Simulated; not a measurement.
# MnIr: the cost of one run

Program: an electronic-structure code. Level of theory: DFT PBEsol, scalar-relativistic, plane waves, PAW. These are calculated values, not measurements.

**1. Starting point**

Symmetry: P4/mmm, No. 123, tetragonal system. The conventional cell has a = 2.663 Å, b = 2.663 Å, c = 3.664 Å, α = 90.00°, β = 90.00°, γ = 90.00°. Mn (site symmetry 4/mmm) is surrounded by 8 Ir at 2.63 Å and 4 Mn at 2.66 Å. Around Ir (site symmetry 4/mmm) lie 8 Mn at 2.63 Å and 4 Ir at 2.66 Å.

Coordinates:

```
Mn Ir
1.0
     2.66295    0.00000    0.00000
     0.00000    2.66295    0.00000
     0.00000    0.00000    3.66445
Mn Ir
1 1
Direct
  0.50000 0.50000 0.50000
  0.00000 0.00000 0.00000
```

The structure comes from the Materials Project (structure only).

(A quick probe on a coarse mesh, which set the mesh and smearing, is not shown.)

**3. Coarse relaxation**

input.yaml reads:

```yaml
crystal:
  lattice:
    - [2.662949, 0.0, 0.0]
    - [0.0, 2.662949, 0.0]
    - [0.0, 0.0, 3.664448]
  atoms:
    - { symbol: Mn, position: [0.5, 0.5, 0.5], spin: 1.19 }
    - { symbol: Ir, position: [0.0, 0.0, 0.0], spin: -0.13 }
basis:
  ecutwfc: 420
kpoints:
  mp_grid: { grid: [8, 8, 6] }
hamiltonian:
  xc: pbesol
scf:
  occupations: { method: gaussian, width: 0.1 }
output:
  forces: true
  stress: true
  eigenvalues: true
  populations: true
magnetization:
  spin_polarized: true
relax:
  adjacent_minimum: "off"
  f_tol: 0.05
  max_steps: 80
  cell: { stress_tol: 0.5 }
```

On the command line:

```sh
> dft run input.yaml --threads 1 --pin off --max-ram 2560MiB --backend cpu --events-out ev --progress --plain --runs-dir out
```

What time and memory should one allow on 1 thread of Intel Xeon Platinum 8259CL at 2.50GHz (Skylake/Cascade Lake), shared host?

About 23 s, with a peak of 0.42 GiB.
